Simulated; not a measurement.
# Hf3Te2: a trial structure relaxed, part 4 of 4

Aim: relax a trial structure of Hf3Te2 and see where it ends.

DFT PBE, scalar-relativistic, plane waves, PAW. Earlier steps stand in the parts before.

## Step 5: Changing settings: symmetry.detect false, accuracy medium

Input file input.yaml:

```yaml
crystal:
  lattice:
    - [5.17705799, 0.0, 0.0]
    - [0.0, 5.17705799, 0.0]
    - [0.0, 0.0, 8.4198927813]
  atoms:
    - { symbol: Hf, position: [0.5, 0.5, 0.0] }
    - { symbol: Hf, position: [0.0, 0.5, 0.0] }
    - { symbol: Hf, position: [0.5, 0.0, 0.0] }
    - { symbol: Te, position: [0.0, 0.0, 0.2179892172] }
    - { symbol: Te, position: [0.0, 0.0, 0.7820107828] }
  symmetry: { detect: false }
basis:
  ecutwfc: 420
kpoints:
  mp_grid: { grid: [8, 8, 6] }
hamiltonian:
  xc: pbe
scf:
  occupations: { method: gaussian, width: 0.1 }
output:
  forces: true
  eigenvalues: true
  stress: true
accuracy: medium
```

On the command line:

```sh
> dft run input.yaml --threads 1 --pin off --max-ram 2560MiB --backend cpu --events-out ev --progress --plain --runs-dir out
```

The log of the run, shortened:

```text
Warning: RAYON_NUM_THREADS=1 ignored (pool sized by the plan → 1); use --threads N
[...]
Pseudopotentials: kind: paw
Pseudopotential: Hf, paw, valence charge 26, recommended cutoff 420 eV (normal), Hf.paw
Pseudopotential: Te, paw, valence charge 16, recommended cutoff 420 eV (normal), Te.paw
Functional definition: PBE
[...]
Crystal: 5 atoms, lattice volume = 225.669 Å³
[...]
  atom   2  Hf    -0.00000010    -0.00000007    -0.00000001
  atom   3  Hf     0.00000006     0.00000005     0.00000001
  atom   4  Te     0.00000002     0.00000000     0.00020456
  atom   5  Te     0.00000004     0.00000002    -0.00020455
[...]
--- Stress (GPa, compression-positive) ---
        0.001743       0.000000      -0.000000
        0.000000       0.001742       0.000000
       -0.000000       0.000000      -0.002376
  P = ⅓ Tr σ = 0.0004 GPa (0.004 kbar)
--- Band table (eV; the first three rows and the last of 196) ---
[...]
```

Wall time 2.1 min (1 thread of Intel Xeon 6975P-C (Granite Rapids), shared host); peak memory 1.9 GiB.

| run | ending | energy change | pressure (GPa) | gap (eV) | force (eV/Å) | cycles | time |
| --- | --- | --- | --- | --- | --- | --- | --- |
| step 4 | converged | 0 | 0.0 | 0.00 | 0.00 | - | 3.5 min |
| variant | converged | 0.0 meV/atom | 0.0 | 0.00 | 0.00 | 9 | 2.1 min |

The changed input (use of symmetry and accuracy level) leaves the energy the same to the digits printed.

## Step 6: Relaxation repeated from the relaxed cell

Input file input.yaml:

```yaml
crystal:
  lattice:
    - [5.17705799, 0.0, 0.0]
    - [0.0, 5.17705799, 0.0]
    - [0.0, 0.0, 8.4198927813]
  atoms:
    - { symbol: Hf, position: [0.5, 0.5, 0.0] }
    - { symbol: Hf, position: [0.0, 0.5, 0.0] }
    - { symbol: Hf, position: [0.5, 0.0, 0.0] }
    - { symbol: Te, position: [0.0, 0.0, 0.2179892172] }
    - { symbol: Te, position: [0.0, 0.0, 0.7820107828] }
basis:
  ecutwfc: 420
kpoints:
  mp_grid: { grid: [8, 8, 6] }
hamiltonian:
  xc: pbe
scf:
  occupations: { method: gaussian, width: 0.1 }
output:
  forces: true
  stress: true
  eigenvalues: true
  write_density: true
  write_potential: true
  elf: true
  volumetric_format: npy
relax:
  adjacent_minimum: "off"
  f_tol: 0.01
  max_steps: 80
  cell: { stress_tol: 0.05 }
```

On the command line:

```sh
> dft run input.yaml --threads 1 --pin off --max-ram 2560MiB --backend cpu --events-out ev --progress --plain --runs-dir out
```

The log of the run, shortened:

```text
Warning: RAYON_NUM_THREADS=1 ignored (pool sized by the plan → 1); use --threads N
[...]
[... 4 set-up lines as earlier in the session ...]
[...]
Crystal: 5 atoms, lattice volume = 225.669 Å³
Basis set: ecut = 420 eV, 4485 PW (Γ), exchange–correlation on 72×72×120 points (8 copies of the dense FFT grid, shifted against one another)
[...]
WARN: The output density's exchange-correlation potential varies sharply where the density is thin. Do not read a vacuum level from v_tot or v_xc, or from such a field of the output density. On a cell that repeats whose density bears no net charge and no dipole along the vacuum's axis use [...]
  P = ⅓ Tr σ = 0.0004 GPa (0.004 kbar)
--- Band table (eV; the first three rows and the last of 60) ---
[...]
--- Relaxed structure (1 steps of the walk, 1 accepted, 1 SCFs on fresh bases) ---
  F+E_penalty+E_count = -61120.67017182 eV   max|allowed force component| = 2.353e-4 eV/Å   (the final SCF, on the basis selected at the relaxed cell)
  cell:  # Å, volume = 225.6694 Å³
    - [5.17705799, 0.0, 0.0]
    - [0.0, 5.17705799, 0.0]
    - [0.0, 0.0, 8.4198927813]
  atoms:
    - { symbol: Hf, position: [0.5, 0.5, 0.0] }
    - { symbol: Hf, position: [0.0, 0.5, 0.0] }
    - { symbol: Hf, position: [0.5, 0.0, 0.0] }
    - { symbol: Te, position: [0.0, 0.0, 0.21798921719999997] }
    - { symbol: Te, position: [0.0, 0.0, 0.7820107828] }
```

Run time: 61 s. Hardware: 1 thread of Intel Xeon 6975P-C (Granite Rapids), shared host; peak memory 0.92 GiB.

Step by step:

| step | energy from step 1 (eV/cell) | largest force component (eV/Å) | pressure (GPa) | volume (Å³) |
| --- | --- | --- | --- | --- |
| 1 | 0.0000 | 0.0002 | 0.00 | 225.67 |
| 2 | 0.0000 | 0.0002 | 0.00 | 225.67 |

Step 1 is the start. Step 2 repeats the geometry before it on a plane-wave basis chosen anew for that cell, so its energy need not be comparable with the rows above.

|  | before | after | change |
| --- | --- | --- | --- |
| a (Å) | 5.177 | 5.177 | 0.0 % |
| b (Å) | 5.177 | 5.177 | 0.0 % |
| c (Å) | 8.420 | 8.420 | 0.0 % |
| volume (Å³/atom) | 45.13 | 45.13 | 0.0 % |
| shortest distance (Å) | 2.589 | 2.589 | 0.0 % |
| space group (0.01 Å) | P4/mmm | P4/mmm | same |

The run keeps the 16 symmetry operations of the start, so it could not have lowered the symmetry.

Density in a lattice plane of the grid's cell (edges 5.18 and 8.42 Å, at 0.000 of the third edge), which holds Hf and Te.

Ten even steps from '0' (0.00 e/Å³) to '9' (35.50 e/Å³):
```
00000024200000
00000000000000
10000000000000
42000000000002
32000000000002
00000000000000
00000000000000
00000000000000
00000000000000
00000000000000
00000000000000
00000000000000
00000000000000
00000000000000
32000000000002
42000000000002
10000000000000
00000000000000
00000024200000
00000159510000
```
Columns run along the first of these edges and rows up along the second, over one cell in 14 and 20 even steps from the bottom left corner. Atoms in the plane (fractional): Hf at (0.50, 0.00), Te at (0.00, 0.22), Te at (0.00, 0.78).

ELF in the same plane.

Ten even steps from ' ' (0.00) to '@' (0.85):
```
==++==::..++@@@@@@++..::==++
++++##**::..==++==..::**##++
::--++##**::      ::**##++--
::  ==**##==      ==##**==  
  ..++####==..  ..==####++..
==++##%%##--      --##%%##++
%%%%@@%%**::      ::**%%@@%%
@@@@%%**--..      ..--**%%@@
----::..              ..::--
                            
----::..              ..::--
@@@@%%**--..      ..--**%%@@
%%%%@@%%**::      ::**%%@@%%
==++##%%##--      --##%%##++
  ..++####==..  ..==####++..
::  ==**##==      ==##**==  
::--++##**::      ::**##++--
++++##**::..==++==..::**##++
==++==::..++@@@@@@++..::==++
..::..  ..##@@@@@@##..  ..::
```
Columns run along the first of these edges and rows up along the second, over one cell in 14 and 20 even steps from the bottom left corner. Atoms in the plane (fractional): Hf at (0.50, 0.00), Te at (0.00, 0.22), Te at (0.00, 0.78).

Both are smooth fields of the valence electrons: close to the nuclei they are not physical.

Maxima of ELF outside the ion cores: 0.83 beside Te, off the lines to its neighbours, 1.5 Å from Te; 0.70 on the Te–Hf line, 1.4 Å from Te.

## Step 7: Outcome

This closing draws on all 4 parts. Changes of volume or cell count from the first structure of part 1.

| quantity | value |
| --- | --- |
| symmetry at the end (tolerance 0.05 Å) | space group P4/mmm (No. 123) |
| conventional cell | a = 5.177 Å, b = 5.177 Å, c = 8.420 Å, α = 90.00°, β = 90.00°, γ = 90.00° |
| volume | 45.13 Å³/atom |
| energy over the elements | +0.67 eV/atom |
| gap on the mesh | none (metal) |

The space group P4/mmm (No. 123) is kept, and the volume per atom grows by 60.0 % from the first guess. The formation energy is positive, so the separate elements lie lower. No finished test with a distortion of lower symmetry is shown, so the end may be a saddle point. The runs treat Hf, Te without spin-orbit coupling. Layers here are held mostly by dispersion, which this level lacks, so their spacing and the stiffness across them are unreliable there.
